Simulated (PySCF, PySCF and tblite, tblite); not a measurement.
# C₈H₈: conformers and averaged spectra, part 2 of 3

PySCF and tblite. Atoms count from 0. Earlier steps stand in the parts before.

### Step 7. Shieldings, conformer 1: PBE0/pcSseg-1 in cyclohexane

What the job is given:

```
{"job": {"xc": "PBE0", "basis": "pcSseg-1", "solvent": "cyclohexane", "kind": "nmr", "pop": false}, "charge": 0, "multiplicity": 1}
C      2.762978    -0.314252     0.725015
C      1.832441     0.520242     0.246288
C      0.413442     0.229194     0.005330
C     -0.400358     1.225739    -0.554468
C     -1.751415     0.998494    -0.804985
C     -2.319425    -0.235638    -0.497436
C     -1.523876    -1.237883     0.062362
C     -0.175888    -1.009083     0.310598
H      3.794342     0.017769     0.862389
H      2.541561    -1.350871     0.994765
H      2.136943     1.542795    -0.006520
H      0.041012     2.196356    -0.797429
H     -2.363669     1.790675    -1.242714
H     -3.379026    -0.418539    -0.691019
H     -1.961845    -2.208216     0.308901
H      0.429352    -1.803900     0.751951
```

The program printed:

```text
coarse grid: 13648 points
cycle   1  E = -309.1469017777  dE =  1.187e+00  |g| = 3.502e-01  |ddm| = 3.924e+00
cycle   2  E = -309.1540951978  dE = -7.193e-03  |g| = 3.304e-01  |ddm| = 8.861e-01
cycle   3  E = -309.1832151477  dE = -2.912e-02  |g| = 2.565e-02  |ddm| = 3.441e-01
cycle   4  E = -309.1831719992  dE =  4.315e-05  |g| = 2.777e-02  |ddm| = 5.003e-02
cycle   5  E = -309.1833782423  dE = -2.062e-04  |g| = 4.758e-03  |ddm| = 2.894e-02
cycle   6  E = -309.1833835808  dE = -5.338e-06  |g| = 1.291e-03  |ddm| = 5.335e-03
final grid: 132640 points
cycle   7  E = -309.2324619443  dE = -3.435e-05  |g| = 7.625e-03  |ddm| = 5.116e-02
cycle   8  E = -309.2324614421  dE =  5.022e-07  |g| = 7.852e-03  |ddm| = 1.809e-02
cycle   9  E = -309.2324779958  dE = -1.655e-05  |g| = 1.038e-03  |ddm| = 9.322e-03
cycle  10  E = -309.2324782571  dE = -2.613e-07  |g| = 2.950e-04  |ddm| = 1.120e-03
cycle  11  E = -309.2324782786  dE = -2.149e-08  |g| = 7.728e-05  |ddm| = 2.926e-04
cycle  12  E = -309.2324782800  dE = -1.442e-09  |g| = 2.412e-05  |ddm| = 9.483e-05
cycle  13  E = -309.2324782802  dE = -1.460e-10  |g| = 6.372e-06  |ddm| = 2.662e-05
converged SCF energy = -309.2324782802

GIAO shielding tensors (ppm)
atom      isotropic    diamagn.    paramagn.     s11        s22        s33       span
  0 C       64.976     255.788    -190.812    -47.236     72.573    169.592    216.828
  1 C       39.487     250.681    -211.194    -74.998     53.899    139.560    214.557
  2 C       43.406     258.334    -214.929    -53.661      8.821    175.057    228.718
  3 C       48.541     251.559    -203.019    -51.260     36.853    160.028    211.288
  4 C       49.975     253.731    -203.756    -61.696     37.170    174.451    236.147
  5 C       50.334     254.022    -203.687    -59.496     35.566    174.933    234.429
  6 C       50.440     253.587    -203.147    -61.196     37.066    175.451    236.647
  7 C       56.642     252.038    -195.396    -50.073     39.226    180.772    230.845
  8 H       25.623      27.251      -1.628     23.708     24.178     28.984      5.277
  9 H       24.956      32.097      -7.142     22.541     23.273     29.053      6.512
 10 H       24.549      30.921      -6.373     21.875     23.172     28.600      6.724
 11 H       24.016      32.377      -8.362     20.646     23.678     27.723      7.077
 12 H       23.756      29.627      -5.871     20.537     24.180     26.550      6.013
 13 H       23.849      29.341      -5.492     20.748     24.325     26.472      5.724
 14 H       23.723      30.079      -6.356     20.317     24.175     26.678      6.361
 15 H       23.238      33.468     -10.230     18.852     23.020     27.842      8.990
```

It took 19 s on 1 thread of Arm Neoverse V1, shared host; peak memory 0.98 GiB.

Key values: HOMO -6.62 eV, LUMO -1.12 eV; dipole 0.16 D.

### Step 8. Single-point energy, conformer 1: PBE0/def2-TZVP in cyclohexane

The job, as its differences from that of step 7:

```diff
@@ -1,2 +1,2 @@
-{"job": {"xc": "PBE0", "basis": "pcSseg-1", "solvent": "cyclohexane", "kind": "nmr", "pop": false}, "charge": 0, "multiplicity": 1}
+{"job": {"xc": "PBE0", "basis": "def2-TZVP", "solvent": "cyclohexane", "kind": "sp"}, "charge": 0, "multiplicity": 1}
 C      2.762978    -0.314252     0.725015
```

The program printed:

```text
coarse grid: 13648 points
cycle   1  E = -309.3543405560  dE =  1.174e+00  |g| = 3.916e-01  |ddm| = 3.264e+00
cycle   2  E = -309.3573780989  dE = -3.038e-03  |g| = 3.855e-01  |ddm| = 6.616e-01
cycle   3  E = -309.3969225947  dE = -3.954e-02  |g| = 3.189e-02  |ddm| = 3.331e-01
cycle   4  E = -309.3969950062  dE = -7.241e-05  |g| = 2.587e-02  |ddm| = 3.881e-02
cycle   5  E = -309.3971645064  dE = -1.695e-04  |g| = 6.867e-03  |ddm| = 2.103e-02
cycle   6  E = -309.3971763045  dE = -1.180e-05  |g| = 2.006e-03  |ddm| = 5.864e-03
cycle   7  E = -309.3971773258  dE = -1.021e-06  |g| = 3.237e-04  |ddm| = 1.581e-03
final grid: 132640 points
cycle   8  E = -309.3775692347  dE = -6.822e-05  |g| = 7.481e-03  |ddm| = 1.403e-01
cycle   9  E = -309.3775695287  dE = -2.941e-07  |g| = 7.286e-03  |ddm| = 1.333e-02
cycle  10  E = -309.3775836122  dE = -1.408e-05  |g| = 5.307e-04  |ddm| = 5.732e-03
cycle  11  E = -309.3775836671  dE = -5.493e-08  |g| = 2.009e-04  |ddm| = 5.920e-04
cycle  12  E = -309.3775836763  dE = -9.162e-09  |g| = 6.318e-05  |ddm| = 2.049e-04
cycle  13  E = -309.3775836772  dE = -9.388e-10  |g| = 2.467e-05  |ddm| = 6.509e-05
converged SCF energy = -309.3775836772
```

Run time: 20 s. Hardware: 1 thread of Arm Neoverse V1, shared host; peak memory 1 GiB.

This run: HOMO -6.57 eV, LUMO -1.12 eV; dipole 0.21 D.

### Step 9. Boltzmann average: properties at PBE0/pcSseg-1 in cyclohexane

What the job is given:

```
{"job": {"study": "conf", "smiles": "C=Cc1ccccc1", "search": {"seed": 9227, "n_embed": 90, "ff_keep": 14, "window": 4.0, "nmax": 5, "temps": [220, 260, 298.15, 340, 380], "t_ref": 298.15, "order": 0.002, "geom": true}, "level": {"nmr": {"xc": "PBE0", "basis": "pcSseg-1", "solvent": "cyclohexane"}, "sp": {"xc": "PBE0", "basis": "def2-TZVP", "solvent": "cyclohexane"}}, "kind": "conf"}, "charge": 0, "multiplicity": 1}
C      2.762978    -0.314252     0.725015
C      1.832441     0.520242     0.246288
C      0.413442     0.229194     0.005330
C     -0.400358     1.225739    -0.554468
C     -1.751415     0.998494    -0.804985
C     -2.319425    -0.235638    -0.497436
C     -1.523876    -1.237883     0.062362
C     -0.175888    -1.009083     0.310598
H      3.794342     0.017769     0.862389
H      2.541561    -1.350871     0.994765
H      2.136943     1.542795    -0.006520
H      0.041012     2.196356    -0.797429
H     -2.363669     1.790675    -1.242714
H     -3.379026    -0.418539    -0.691019
H     -1.961845    -2.208216     0.308901
H      0.429352    -1.803900     0.751951
```

The program printed:

```text
conformer  sym    E(xTB)   E(DFT)   G(298.15 K)  weight  dipole/D
    1     Cs      0.000    0.000    0.000   1.0000    0.212

mean shielding (ppm) by class
class atoms           220 K      260 K   298.15 K      340 K      380 K
  0 C  0             64.976     64.976     64.976     64.976     64.976
  1 C  1             39.487     39.487     39.487     39.487     39.487
  2 C  2             43.406     43.406     43.406     43.406     43.406
  3 C  3,7           52.591     52.591     52.591     52.591     52.591
  4 C  4,6           50.208     50.208     50.208     50.208     50.208
  5 C  5             50.334     50.334     50.334     50.334     50.334
  6 H  8             25.623     25.623     25.623     25.623     25.623
  7 H  9             24.956     24.956     24.956     24.956     24.956
  8 H  10            24.549     24.549     24.549     24.549     24.549
  9 H  11,15         23.627     23.627     23.627     23.627     23.627
 10 H  12,14         23.739     23.739     23.739     23.739     23.739
 11 H  13            23.849     23.849     23.849     23.849     23.849
```

Run time: 39 s. Hardware: 1 thread of Arm Neoverse V1, shared host. This counts the runs that the step sums up.

Against the first level, at 298 K (shifts, ppm; largest changes first):

```tsv
atoms	PBE0/pcSseg-1	PBE0/pcSseg-1 in cyclohexane	change
C0	118.9	119.8	+1.0
C5	133.8	134.5	+0.7
C4, C6	134.0	134.6	+0.6
C3, C7	131.7	132.2	+0.5
C1	144.9	145.3	+0.4
C2	141.0	141.4	+0.4
H11, H15	7.54	7.63	+0.09
H12, H14	7.43	7.52	+0.09
H8	5.55	5.63	+0.09
H13	7.32	7.41	+0.09
```

Weights: from PBE0/def2-TZVP energies 1: 100 %; from PBE0/def2-TZVP in cyclohexane energies 1: 100 % (with a dispersion term where the level has one and the same thermal terms, so they don't follow from the SCF energies alone). Times: 48 s and 39 s.

### Step 10. Shieldings, conformer 1: PBE0/pcSseg-1 in chloroform

The job, as its differences from that of step 8:

```diff
@@ -1,2 +1,2 @@
-{"job": {"xc": "PBE0", "basis": "def2-TZVP", "solvent": "cyclohexane", "kind": "sp"}, "charge": 0, "multiplicity": 1}
+{"job": {"xc": "PBE0", "basis": "pcSseg-1", "solvent": "chloroform", "kind": "nmr", "pop": false}, "charge": 0, "multiplicity": 1}
 C      2.762978    -0.314252     0.725015
```

The program printed:

```text
coarse grid: 13648 points
cycle   1  E = -309.1501125464  dE =  1.184e+00  |g| = 3.448e-01  |ddm| = 3.924e+00
cycle   2  E = -309.1583881946  dE = -8.276e-03  |g| = 3.181e-01  |ddm| = 8.331e-01
cycle   3  E = -309.1852836616  dE = -2.690e-02  |g| = 2.838e-02  |ddm| = 3.171e-01
cycle   4  E = -309.1852467517  dE =  3.691e-05  |g| = 3.008e-02  |ddm| = 5.099e-02
cycle   5  E = -309.1854902134  dE = -2.435e-04  |g| = 3.734e-03  |ddm| = 2.921e-02
cycle   6  E = -309.1854933491  dE = -3.136e-06  |g| = 1.040e-03  |ddm| = 4.162e-03
final grid: 132640 points
cycle   7  E = -309.2345495320  dE = -3.505e-05  |g| = 7.387e-03  |ddm| = 5.178e-02
cycle   8  E = -309.2345505468  dE = -1.015e-06  |g| = 7.260e-03  |ddm| = 1.655e-02
cycle   9  E = -309.2345647413  dE = -1.419e-05  |g| = 6.884e-04  |ddm| = 8.138e-03
cycle  10  E = -309.2345648441  dE = -1.028e-07  |g| = 2.671e-04  |ddm| = 7.991e-04
cycle  11  E = -309.2345648620  dE = -1.790e-08  |g| = 6.750e-05  |ddm| = 2.538e-04
cycle  12  E = -309.2345648631  dE = -1.061e-09  |g| = 2.337e-05  |ddm| = 8.250e-05
cycle  13  E = -309.2345648632  dE = -1.401e-10  |g| = 4.334e-06  |ddm| = 2.331e-05
converged SCF energy = -309.2345648632

GIAO shielding tensors (ppm)
atom      isotropic    diamagn.    paramagn.     s11        s22        s33       span
  0 C       64.364     255.947    -191.582    -48.082     71.043    170.132    218.214
  1 C       39.559     250.601    -211.042    -74.948     53.451    140.174    215.122
  2 C       43.474     258.533    -215.059    -53.744      9.082    175.084    228.828
  3 C       48.417     251.395    -202.977    -51.329     35.721    160.861    212.190
  4 C       49.749     253.726    -203.978    -61.979     36.209    175.016    236.995
  5 C       50.070     254.020    -203.951    -59.843     34.502    175.550    235.394
  6 C       50.226     253.547    -203.321    -61.441     36.090    176.030    237.470
  7 C       56.519     251.930    -195.411    -50.072     38.294    181.336    231.408
  8 H       25.534      27.206      -1.672     23.626     24.101     28.877      5.251
  9 H       24.865      31.984      -7.119     22.447     23.190     28.957      6.510
 10 H       24.470      30.880      -6.409     21.757     23.153     28.501      6.744
 11 H       23.917      32.312      -8.395     20.509     23.633     27.608      7.099
 12 H       23.666      29.600      -5.934     20.429     24.122     26.448      6.019
 13 H       23.761      29.323      -5.562     20.644     24.266     26.374      5.730
 14 H       23.634      30.031      -6.397     20.208     24.120     26.576      6.368
 15 H       23.147      33.365     -10.218     18.731     22.983     27.727      8.996
```

Run time: 19 s. Hardware: 1 thread of Arm Neoverse V1, shared host; peak memory 1.1 GiB.

In short: HOMO -6.64 eV, LUMO -1.14 eV; dipole 0.17 D.

### Step 11. Single-point energy, conformer 1: PBE0/def2-TZVP in chloroform

The job, as its differences from that of step 10:

```diff
@@ -1,2 +1,2 @@
-{"job": {"xc": "PBE0", "basis": "pcSseg-1", "solvent": "chloroform", "kind": "nmr", "pop": false}, "charge": 0, "multiplicity": 1}
+{"job": {"xc": "PBE0", "basis": "def2-TZVP", "solvent": "chloroform", "kind": "sp"}, "charge": 0, "multiplicity": 1}
 C      2.762978    -0.314252     0.725015
```

The program printed:

```text
coarse grid: 13648 points
cycle   1  E = -309.3576148309  dE =  1.170e+00  |g| = 3.864e-01  |ddm| = 3.263e+00
cycle   2  E = -309.3625895266  dE = -4.975e-03  |g| = 3.704e-01  |ddm| = 6.726e-01
cycle   3  E = -309.3989876469  dE = -3.640e-02  |g| = 3.240e-02  |ddm| = 2.999e-01
cycle   4  E = -309.3990347063  dE = -4.706e-05  |g| = 2.836e-02  |ddm| = 4.124e-02
cycle   5  E = -309.3992428782  dE = -2.082e-04  |g| = 6.169e-03  |ddm| = 2.119e-02
cycle   6  E = -309.3992521843  dE = -9.306e-06  |g| = 1.667e-03  |ddm| = 5.140e-03
final grid: 132640 points
cycle   7  E = -309.3796137539  dE = -6.760e-05  |g| = 8.009e-03  |ddm| = 1.403e-01
cycle   8  E = -309.3796114415  dE =  2.312e-06  |g| = 8.387e-03  |ddm| = 1.398e-02
cycle   9  E = -309.3796302163  dE = -1.877e-05  |g| = 1.349e-03  |ddm| = 6.356e-03
cycle  10  E = -309.3796306360  dE = -4.197e-07  |g| = 4.567e-04  |ddm| = 1.132e-03
cycle  11  E = -309.3796306875  dE = -5.152e-08  |g| = 9.652e-05  |ddm| = 3.656e-04
cycle  12  E = -309.3796306896  dE = -2.120e-09  |g| = 3.418e-05  |ddm| = 1.098e-04
cycle  13  E = -309.3796306899  dE = -3.076e-10  |g| = 5.376e-06  |ddm| = 3.207e-05
converged SCF energy = -309.3796306899
```

Wall time 26 s (1 thread of Arm Neoverse V1, shared host); peak memory 1.1 GiB.

In short: HOMO -6.59 eV, LUMO -1.14 eV; dipole 0.22 D.

### Step 12. Boltzmann average: properties at PBE0/pcSseg-1 in chloroform

What the job is given:

```
{"job": {"study": "conf", "smiles": "C=Cc1ccccc1", "search": {"seed": 9227, "n_embed": 90, "ff_keep": 14, "window": 4.0, "nmax": 5, "temps": [220, 260, 298.15, 340, 380], "t_ref": 298.15, "order": 0.002, "geom": true}, "level": {"nmr": {"xc": "PBE0", "basis": "pcSseg-1", "solvent": "chloroform"}, "sp": {"xc": "PBE0", "basis": "def2-TZVP", "solvent": "chloroform"}}, "kind": "conf"}, "charge": 0, "multiplicity": 1}
C      2.762978    -0.314252     0.725015
C      1.832441     0.520242     0.246288
C      0.413442     0.229194     0.005330
C     -0.400358     1.225739    -0.554468
C     -1.751415     0.998494    -0.804985
C     -2.319425    -0.235638    -0.497436
C     -1.523876    -1.237883     0.062362
C     -0.175888    -1.009083     0.310598
H      3.794342     0.017769     0.862389
H      2.541561    -1.350871     0.994765
H      2.136943     1.542795    -0.006520
H      0.041012     2.196356    -0.797429
H     -2.363669     1.790675    -1.242714
H     -3.379026    -0.418539    -0.691019
H     -1.961845    -2.208216     0.308901
H      0.429352    -1.803900     0.751951
```

The program printed:

```text
conformer  sym    E(xTB)   E(DFT)   G(298.15 K)  weight  dipole/D
    1     Cs      0.000    0.000    0.000   1.0000    0.222

mean shielding (ppm) by class
class atoms           220 K      260 K   298.15 K      340 K      380 K
  0 C  0             64.364     64.364     64.364     64.364     64.364
  1 C  1             39.559     39.559     39.559     39.559     39.559
  2 C  2             43.474     43.474     43.474     43.474     43.474
  3 C  3,7           52.468     52.468     52.468     52.468     52.468
  4 C  4,6           49.987     49.987     49.987     49.987     49.987
  5 C  5              50.07      50.07      50.07      50.07      50.07
  6 H  8             25.534     25.534     25.534     25.534     25.534
  7 H  9             24.865     24.865     24.865     24.865     24.865
  8 H  10             24.47      24.47      24.47      24.47      24.47
  9 H  11,15         23.532     23.532     23.532     23.532     23.532
 10 H  12,14         23.651     23.651     23.651     23.651     23.651
 11 H  13            23.761     23.761     23.761     23.761     23.761
```

Run time: 45 s. Hardware: 1 thread of Arm Neoverse V1, shared host. This counts the runs that the step sums up.

Against the first level, at 298 K (shifts, ppm; largest changes first):

```tsv
atoms	PBE0/pcSseg-1	PBE0/pcSseg-1 in chloroform	change
C0	118.9	120.8	+1.9
C5	133.8	135.1	+1.3
C4, C6	134.0	135.2	+1.2
C3, C7	131.7	132.7	+1.0
C1	144.9	145.6	+0.7
C2	141.0	141.7	+0.6
H11, H15	7.54	7.71	+0.18
H8	5.55	5.71	+0.17
H9	6.21	6.38	+0.17
H12, H14	7.43	7.60	+0.17
```

Weights: from PBE0/def2-TZVP energies 1: 100 %; from PBE0/def2-TZVP in chloroform energies 1: 100 % (with a dispersion term where the level has one and the same thermal terms, so they don't follow from the SCF energies alone). Times: 48 s and 45 s.

[end of part 2 of 3]
